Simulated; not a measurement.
# CH5ClSi2: an energy map over two coordinates, part 2 of 2

Aim: map the energy of CH₅ClSi₂, SMILES [SiH3]C=[SiH]Cl over two coordinates, and find its wells, ridges and stiffness.

RKS SPW92 (LDA)/def2-TZVP.

## Step 7: The map

225 points were computed. Energies in eV, from the relaxed molecule at the same level:

| change of the bonds Si3–C2, Si3–Cl4, Si3–H9, all alike (Å) ↓, umbrella angle at Si3 (between each of its bonds and their common axis; 90 is planar) (°) → | 66.0 | 69.4 | 72.9 | 76.3 | 79.7 | 83.1 | 86.6 | 90.0 | 93.4 | 96.9 | 100.3 | 103.7 | 107.1 | 110.6 | 114.0 |
| --- | --- | --- | --- | --- | --- | --- | --- | --- | --- | --- | --- | --- | --- | --- | --- |
| 0.295 | 2.25 | 2.17 | 2.11 | 2.07 | 2.05 | 2.03 | 2.03 | 2.02 | 2.03 | 2.03 | 2.05 | 2.07 | 2.11 | 2.17 | 2.25 |
| 0.260 | 1.96 | 1.86 | 1.78 | 1.73 | 1.69 | 1.67 | 1.66 | 1.65 | 1.66 | 1.67 | 1.69 | 1.73 | 1.78 | 1.86 | 1.96 |
| 0.225 | 1.68 | 1.57 | 1.48 | 1.41 | 1.36 | 1.33 | 1.31 | 1.30 | 1.31 | 1.33 | 1.36 | 1.41 | 1.48 | 1.57 | 1.68 |
| 0.191 | 1.44 | 1.31 | 1.20 | 1.12 | 1.06 | 1.02 | 1.00 | 0.99 | 1.00 | 1.02 | 1.06 | 1.12 | 1.20 | 1.31 | 1.44 |
| 0.156 | 1.23 | 1.07 | 0.95 | 0.85 | 0.78 | 0.73 | 0.70 | 0.70 | 0.70 | 0.73 | 0.78 | 0.85 | 0.95 | 1.07 | 1.23 |
| 0.121 | 1.05 | 0.88 | 0.74 | 0.63 | 0.55 | 0.49 | 0.45 | 0.44 | 0.45 | 0.49 | 0.55 | 0.63 | 0.74 | 0.88 | 1.05 |
| 0.087 | 0.93 | 0.74 | 0.58 | 0.46 | 0.36 | 0.29 | 0.25 | 0.24 | 0.25 | 0.29 | 0.36 | 0.46 | 0.58 | 0.74 | 0.93 |
| 0.052 | 0.87 | 0.66 | 0.48 | 0.34 | 0.23 | 0.15 | 0.11 | 0.09 | 0.11 | 0.15 | 0.23 | 0.34 | 0.48 | 0.66 | 0.87 |
| 0.017 | 0.88 | 0.64 | 0.44 | 0.28 | 0.16 | 0.08 | 0.03 | 0.01 | 0.03 | 0.08 | 0.16 | 0.28 | 0.44 | 0.64 | 0.88 |
| −0.017 | 0.97 | 0.71 | 0.49 | 0.31 | 0.18 | 0.09 | 0.03 | 0.01 | 0.03 | 0.09 | 0.18 | 0.31 | 0.49 | 0.71 | 0.97 |
| −0.052 | 1.17 | 0.88 | 0.63 | 0.44 | 0.30 | 0.19 | 0.13 | 0.11 | 0.13 | 0.19 | 0.30 | 0.44 | 0.63 | 0.88 | 1.17 |
| −0.087 | 1.48 | 1.16 | 0.89 | 0.69 | 0.53 | 0.41 | 0.34 | 0.32 | 0.34 | 0.41 | 0.53 | 0.69 | 0.89 | 1.16 | 1.48 |
| −0.121 | 1.91 | 1.57 | 1.28 | 1.05 | 0.88 | 0.75 | 0.68 | 0.65 | 0.68 | 0.75 | 0.88 | 1.05 | 1.28 | 1.57 | 1.91 |
| −0.156 | 2.52 | 2.14 | 1.83 | 1.58 | 1.39 | 1.26 | 1.17 | 1.15 | 1.17 | 1.26 | 1.39 | 1.58 | 1.83 | 2.14 | 2.52 |
| −0.191 | 3.31 | 2.91 | 2.56 | 2.30 | 2.09 | 1.95 | 1.86 | 1.83 | 1.86 | 1.95 | 2.09 | 2.30 | 2.56 | 2.91 | 3.31 |

On the same grid, dipole moment (D):

```
change of the bonds Si3–C2, Si3–Cl4, Si3–H9, all alike (Å) ↓, umbrella angle at Si3 (between each of its bonds and their common axis; 90 is planar) (°) →  66.0  69.4  72.9  76.3  79.7  83.1  86.6  90.0  93.4  96.9  100.3  103.7  107.1  110.6  114.0
                                                                                                                                                    0.295  2.41  2.26  2.14  2.06  2.03  2.04  2.06  2.07  2.06  2.04   2.03   2.06   2.14   2.26   2.41
                                                                                                                                                    0.260  2.27  2.13  2.03  1.97  1.96  1.97  2.00  2.01  2.00  1.97   1.96   1.97   2.03   2.13   2.27
                                                                                                                                                    0.225  2.14  2.01  1.93  1.89  1.89  1.92  1.95  1.96  1.95  1.92   1.89   1.89   1.93   2.01   2.14
                                                                                                                                                    0.191  2.02  1.91  1.84  1.82  1.83  1.87  1.90  1.92  1.90  1.87   1.83   1.82   1.84   1.91   2.02
                                                                                                                                                    0.156  1.90  1.81  1.76  1.76  1.78  1.83  1.87  1.88  1.87  1.83   1.78   1.76   1.76   1.81   1.91
                                                                                                                                                    0.121  1.80  1.73  1.69  1.70  1.74  1.79  1.83  1.85  1.83  1.79   1.74   1.70   1.69   1.73   1.80
                                                                                                                                                    0.087  1.71  1.65  1.64  1.66  1.71  1.77  1.81  1.82  1.81  1.77   1.71   1.66   1.64   1.65   1.71
                                                                                                                                                    0.052  1.63  1.59  1.59  1.63  1.69  1.74  1.79  1.80  1.79  1.74   1.69   1.63   1.59   1.59   1.63
                                                                                                                                                    0.017  1.56  1.54  1.56  1.61  1.67  1.73  1.77  1.79  1.77  1.73   1.67   1.61   1.56   1.54   1.56
                                                                                                                                                   −0.017  1.51  1.50  1.54  1.59  1.66  1.72  1.76  1.78  1.76  1.72   1.66   1.59   1.54   1.50   1.51
                                                                                                                                                   −0.052  1.46  1.48  1.52  1.59  1.66  1.72  1.76  1.77  1.76  1.72   1.66   1.59   1.52   1.48   1.46
                                                                                                                                                   −0.087  1.43  1.46  1.52  1.59  1.66  1.72  1.76  1.77  1.76  1.72   1.66   1.59   1.52   1.46   1.43
                                                                                                                                                   −0.121  1.41  1.45  1.52  1.59  1.66  1.72  1.76  1.77  1.76  1.72   1.66   1.59   1.52   1.45   1.41
                                                                                                                                                   −0.156  1.40  1.45  1.52  1.60  1.67  1.72  1.76  1.77  1.76  1.72   1.67   1.60   1.52   1.45   1.40
                                                                                                                                                   −0.191  1.40  1.46  1.54  1.61  1.68  1.73  1.76  1.77  1.76  1.73   1.68   1.61   1.54   1.46   1.40
```

## Step 8: What came out

The summary covers parts 1 to 2.

```
               quantity                                                                             value
           lowest point                                                        (90.0°, 0.017 Å), 0.010 eV
 highest computed point                                      (114.0°, −0.191 Å), 3.30 eV above the lowest
      dipole moment (D)  1.40 at (66.0°, −0.191 Å) to 2.41 at (114.0°, 0.295 Å); 1.79 at the lowest point
time for the whole task                                                   24 min on 1 thread, shared host
```

**Reading.** The lowest computed point is at (90.0°, 0.017 Å), 0.010 eV from the relaxed molecule at the same level. The grid is coarse, so the lowest point of the scanned range may lie between grid points; coordinates that were held can hide deeper minima. The grid shows no well of another kind. The highest computed point, (114.0°, −0.191 Å), lies 3.30 eV above the lowest. Round the minimum the two coordinates are nearly uncoupled.

Hardware used for the timed run behind this: one thread of Arm Neoverse N1. The machine was shared with other jobs. The program was a development build.
